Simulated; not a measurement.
# C2H6AlN: atomisation energy

Aim: an atomisation energy, for C2H6AlN, run from a script. SMILES: [NH2][Al]1[CH2][CH2]1.

All numbers are computed with an electronic-structure code, driven from Python. Level of theory: PBE+D4/6-31G*.

## (1) The structure

Bond lengths: N1–Al2 1.849 Å, Al2–C3 1.962 Å, Al2–C4 2.053 Å, C3–C4 1.572 Å, N1–H5 1.057 Å, N1–H6 1.101 Å, C3–H7 1.109 Å, C3–H8 1.140 Å, C4–H9 1.037 Å, C4–H10 1.140 Å. Angles (14 of 18 angles, heavy atoms first): N1–Al2–C3 149.3°, N1–Al2–C4 149.4°, C3–Al2–C4 46.0°, Al2–C3–C4 70.0°, Al2–C4–C3 63.9°, Al2–N1–H5 111.0°, Al2–N1–H6 108.9°, Al2–C3–H7 119.2°, Al2–C3–H8 117.9°, C4–C3–H7 112.1°, C4–C3–H8 108.2°, Al2–C4–H9 117.1°, Al2–C4–H10 112.0°, C3–C4–H9 118.0°.

No structure file is read: the coordinates are typed or built in the script.

## (2) The script

tae.py

```python
from collections import Counter

import dft as az


def single_point(molecule, charge=0, unpaired=0):
    calc = molecule.calculation().basis(gaussian='6-31G*').functional('pbe', dispersion='d4')
    if charge:
        calc = calc.charge(charge)
    if unpaired:
        calc = calc.spin('collinear', total=unpaired)
    return calc.run().report['free_energy_ev']

system = (
    az.Crystal.molecule()
    .atom('N', (-1.883, 1.0701, -1.1144))
    .atom('Al', (-0.714, 0.1413, -0.0245))
    .atom('C', (0.5598, -1.331, 0.2149))
    .atom('C', (1.133, -0.0159, 0.8573))
    .atom('H', (-1.4011, 1.3928, -1.9985))
    .atom('H', (-2.1706, 2.0073, -0.6123))
    .atom('H', (0.3493, -2.1099, 0.9753))
    .atom('H', (1.2223, -1.6129, -0.6691))
    .atom('H', (1.9255, 0.4534, 0.3799))
    .atom('H', (1.0619, -0.0464, 1.9943))
)

unpaired = {'N': 3, 'Al': 1, 'C': 2, 'H': 1}
counts = Counter(site.symbol for site in system.cartesian_sites)
atom_energy = {s: single_point(az.Crystal.molecule().atom(s, (0, 0, 0)), 0, unpaired[s]) for s in counts}
whole = single_point(system, 0, 0)
for s, e in atom_energy.items():
    print(f'{s:2s} x{counts[s]}  {e:14.5f} eV')
print(f'C2H6AlN: {whole:.5f} eV')
split = sum(counts[s] * e for s, e in atom_energy.items()) - whole
print(f'atomisation energy (no zero-point term): {23.060548 * split:.1f} kcal/mol, {split / sum(counts.values()):.3f} eV an atom')
```

## (3) Running it

The run is started by

```
$ python tae.py
```

The program printed:

```text
N  x1     -1483.36869 eV
Al x1     -6590.81403 eV
C  x2     -1028.12444 eV
H  x6       -13.53580 eV
C2H6AlN: -10247.88177 eV
atomisation energy (no zero-point term): 835.6 kcal/mol, 3.624 eV an atom
```

It took 2.4 s on 1 thread of Intel Xeon Platinum 8488C (Sapphire Rapids), shared host; peak memory 0.18 GiB.

Lines on the test bed's own set-up are left out of the output.

## (4) Run by run

The 5 runs, in the order started:

```tsv
run	system	unpaired or total moment	energy (eV)	<S²>	SCF cycles	CPU time (s)
1	N	3	-1483.3687	3.75	11	0.07
2	Al	1	-6590.8140	0.75	32	0.35
3	C	2	-1028.1244	2.00	30	0.17
4	H	1	-13.5358	0.75	8	0.03
5	C2H6AlN	not set	-10247.8818	0.00	23	1.4
```

Totals carry meaning only in balanced differences at one level of theory.

## (5) Outcome

| quantity | value |
| --- | --- |
| atomisation energy, no zero point | 835.6 kcal/mol |
| runs compared | 5 |

In words: Zero-point motion and spin-orbit terms of the atoms are left out, and both would lower it. 835.6 kcal/mol from the electronic energies, without the zero-point term. The geometry is a force-field or estimated start, not a minimum of this method, and the basis set is short of its limit. All parts are taken at fixed geometry, without zero-point energy.
